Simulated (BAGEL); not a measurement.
# AlPH3F3 (SMILES [F][Al]([F])([F])<-[PH3]): RI-MP2/6-31G(d) (density fitting with qzvpp-jkfit, spherical functions)

Aim: the energy change on altering one bond length of AlPH3F3 at RI-MP2/6-31G* (density fitting with qzvpp-jkfit, spherical functions), from 2 runs. 

Program for the calculation: BAGEL 1.2.2.

6 further runs of the same task are left out: 5 that didn't finish, 1 set aside as unsound or not needed.

### 1 The molecule

The species is AlPH3F3 (8 atoms), meant as a singlet with charge 0. As SMILES, `[F][Al]([F])([F])<-[PH3]`. Geometry: a GFN2-xTB relaxation, a rough one for these elements and not checked as a minimum.

Bond lengths: Al1–P2 2.449 Å, Al1–F6 1.648 Å, Al1–F7 1.648 Å, Al1–F8 1.648 Å, P2–H3 1.379 Å, P2–H4 1.379 Å, P2–H5 1.379 Å. Some angles: P2–Al1–F6 99.1°, P2–Al1–F7 99.4°, P2–Al1–F8 98.8°, F6–Al1–F7 117.4°, F6–Al1–F8 117.6°, F7–Al1–F8 117.6°, Al1–P2–H3 120.1°, Al1–P2–H4 119.2°, Al1–P2–H5 119.8°, H3–P2–H4 97.6°.

### 2 The energy at RI-MP2/6-31G(d) (density fitting with qzvpp-jkfit, spherical functions)

Contents of input.json:

```json
{ "bagel": [

{
  "title": "molecule",
  "basis": "6-31gs.json",
  "df_basis": "qzvpp-jkfit",
  "angstrom": "true",
  "geometry": [
    { "atom": "Al", "xyz": [   -0.004300,    0.010400,   -1.382480 ] },
    { "atom": "P", "xyz": [    0.002280,   -0.002730,    1.066540 ] },
    { "atom": "H", "xyz": [    0.682730,    0.974790,    1.761480 ] },
    { "atom": "H", "xyz": [    0.521700,   -1.093330,    1.731310 ] },
    { "atom": "H", "xyz": [   -1.189270,    0.078540,    1.755690 ] },
    { "atom": "F", "xyz": [    1.622300,   -0.012930,   -1.648700 ] },
    { "atom": "F", "xyz": [   -0.796070,    1.432310,   -1.642990 ] },
    { "atom": "F", "xyz": [   -0.839370,   -1.387040,   -1.640850 ] }
  ]
},
{
  "title": "hf"
},
{
  "title": "mp2",
  "ncore": 13
}

]}
```

The basis set 6-31G* is read from a file made from the Basis Set Exchange's data (not shown).

Started as:

```
$ BAGEL_NUM_THREADS=1 BAGEL input.json > input.out
```

Log:

```text
* using 1 threads per process

  ===============================================================
  ===============================================================

  *** Geometry ***

  { "atom" : "Al", "xyz" : [     -0.008126,      0.019653,     -2.612509 ] },
  { "atom" : "P", "xyz" : [      0.004309,     -0.005159,      2.015469 ] },
  { "atom" : "H", "xyz" : [      1.290173,      1.842086,      3.328715 ] },
  { "atom" : "H", "xyz" : [      0.985870,     -2.066094,      3.271702 ] },
  { "atom" : "H", "xyz" : [     -2.247395,      0.148419,      3.317773 ] },
  { "atom" : "F", "xyz" : [      3.065703,     -0.024434,     -3.115591 ] },
  { "atom" : "F", "xyz" : [     -1.504354,      2.706674,     -3.104801 ] },
  { "atom" : "F", "xyz" : [     -1.586179,     -2.621126,     -3.100757 ] },

  Number of auxiliary basis functions:      541

  Since a DF basis is specified, we compute 2- and 3-index integrals:
    o Being stored without compression. Storage requirement is 0.031 GB

  Number of basis functions:       84
  Number of electrons      :       58

    * METHOD: MOLECULE                             0.25

  *** RHF ***

  === Nuclear Repulsion ===
   303.3837316480

      * DIIS with orbital gradients will be used.

  === RHF iteration (6-31gs.json) ===
      0       -882.54126630          0.02528325           0.08
      1       -882.78767523          0.01619578           0.08
      2       -882.92037907          0.00122625           0.08
      3       -882.92193104          0.00021272           0.08
      4       -882.92197790          0.00004634           0.08
      5       -882.92198147          0.00000692           0.08
      6       -882.92198156          0.00000140           0.08
      7       -882.92198156          0.00000056           0.08
      8       -882.92198156          0.00000012           0.08
      9       -882.92198156          0.00000003           0.08
     10       -882.92198156          0.00000001           0.08
     11       -882.92198156          0.00000000           0.08
    * SCF iteration converged.

    * Permanent dipole moment:
           (   -0.003930,     0.011626,    -2.252158) a.u.

    * METHOD: HF                                   1.12

  *** RHF ***

  === Nuclear Repulsion ===
   303.3837316480

      * DIIS with orbital gradients will be used.

  === RHF iteration (6-31gs.json) ===
      0       -882.92198156          0.00000000           0.08
    * SCF iteration converged.

    * Permanent dipole moment:
           (   -0.003930,     0.011626,    -2.252158) a.u.

  === DF-MP2 calculation ===

    * freezing 13 orbitals
    * 3-index integral transformation done
    * assembly done

      MP2 correlation energy:   -0.6766864013      0.05

      MP2 total energy:       -883.5986679596

    * METHOD: MP2                                  0.23

  ===============================================================
```

Run time: 1.8 s. Hardware: 1 thread of Arm Neoverse V2, shared host; peak memory 0.13 GiB.

### 3 The distorted shape

Contents of input.json:

```json
{ "bagel": [

{
  "title": "molecule",
  "basis": "6-31gs.json",
  "df_basis": "qzvpp-jkfit",
  "angstrom": true,
  "geometry": [
    { "atom": "Al", "xyz": [   -0.264003,    0.555685,   -1.714856 ] },
    { "atom": "P", "xyz": [   -0.257423,    0.542555,    0.734164 ] },
    { "atom": "H", "xyz": [    0.423027,    1.520075,    1.429104 ] },
    { "atom": "H", "xyz": [    0.521700,   -1.093330,    1.731310 ] },
    { "atom": "H", "xyz": [   -1.448973,    0.623825,    1.423314 ] },
    { "atom": "F", "xyz": [    1.362597,    0.532355,   -1.981076 ] },
    { "atom": "F", "xyz": [   -1.055773,    1.977595,   -1.975366 ] },
    { "atom": "F", "xyz": [   -1.099073,   -0.841755,   -1.973226 ] }
  ]
},
{ "title": "hf" },
{ "title": "mp2", "ncore": 13 }

]}
```

The basis set 6-31G* is read from a file made from the Basis Set Exchange's data (not shown).

Started as:

```
$ BAGEL_NUM_THREADS=1 BAGEL input.json > input.out
```

Log:

```text
* using 1 threads per process

  ===============================================================
  ===============================================================

  *** Geometry ***

  { "atom" : "Al", "xyz" : [     -0.498893,      1.050092,     -3.240608 ] },
  { "atom" : "P", "xyz" : [     -0.486459,      1.025280,      1.387369 ] },
  { "atom" : "H", "xyz" : [      0.799405,      2.872525,      2.700615 ] },
  { "atom" : "H", "xyz" : [      0.985870,     -2.066094,      3.271702 ] },
  { "atom" : "H", "xyz" : [     -2.738162,      1.178858,      2.689674 ] },
  { "atom" : "F", "xyz" : [      2.574935,      1.006005,     -3.743691 ] },
  { "atom" : "F", "xyz" : [     -1.995122,      3.737113,     -3.732901 ] },
  { "atom" : "F", "xyz" : [     -2.076947,     -1.590686,     -3.728857 ] },

  Number of auxiliary basis functions:      541

  Since a DF basis is specified, we compute 2- and 3-index integrals:
    o Being stored without compression. Storage requirement is 0.031 GB

  Number of basis functions:       84
  Number of electrons      :       58

    * METHOD: MOLECULE                             0.27

  *** RHF ***

  === Nuclear Repulsion ===
   300.6645689058

      * DIIS with orbital gradients will be used.

  === RHF iteration (6-31gs.json) ===
      0       -882.45124038          0.02519864           0.10
      1       -882.70053331          0.01619855           0.09
      2       -882.83370650          0.00124445           0.09
      3       -882.83545487          0.00021876           0.09
      4       -882.83550968          0.00005075           0.09
      5       -882.83551397          0.00001477           0.09
      6       -882.83551415          0.00000621           0.09
      7       -882.83551419          0.00000097           0.09
      8       -882.83551419          0.00000031           0.09
      9       -882.83551419          0.00000009           0.09
     10       -882.83551419          0.00000003           0.09
     11       -882.83551419          0.00000001           0.09
    * SCF iteration converged.

    * Permanent dipole moment:
           (    0.062583,    -0.126885,    -2.177037) a.u.

    * METHOD: HF                                   1.28

  *** RHF ***

  === Nuclear Repulsion ===
   300.6645689058

      * DIIS with orbital gradients will be used.

  === RHF iteration (6-31gs.json) ===
      0       -882.83551419          0.00000000           0.09
    * SCF iteration converged.

    * Permanent dipole moment:
           (    0.062583,    -0.126885,    -2.177036) a.u.

  === DF-MP2 calculation ===

    * freezing 13 orbitals
    * 3-index integral transformation done
    * assembly done

      MP2 correlation energy:   -0.6868644193      0.05

      MP2 total energy:       -883.5223786066

    * METHOD: MP2                                  0.25

  ===============================================================
```

Wall time 2 s (1 thread of Arm Neoverse V2, shared host); peak memory 0.13 GiB.

### 4 Outcome

At RI-MP2/6-31G* (density fitting with qzvpp-jkfit, spherical functions), 13 core orbitals frozen:

| quantity | value |
| --- | --- |
| first shape: total energy | -883.59867 Eh |
| first shape: correlation energy (13 core orbitals frozen) | -676.7 mEh |
| distorted shape: total energy | -883.52238 Eh |
| distorted shape: correlation energy (13 core orbitals frozen) | -686.9 mEh |
| energy change with the P2–H4 bond stretched from 1.379 to 2.068 Å | 2.076 eV |

In words: With the P2–H4 bond stretched from 1.379 to 2.068 Å the energy rises by 2.08 eV (48 kcal/mol). The first shape isn't relaxed at this level, so the change isn't measured from a minimum.
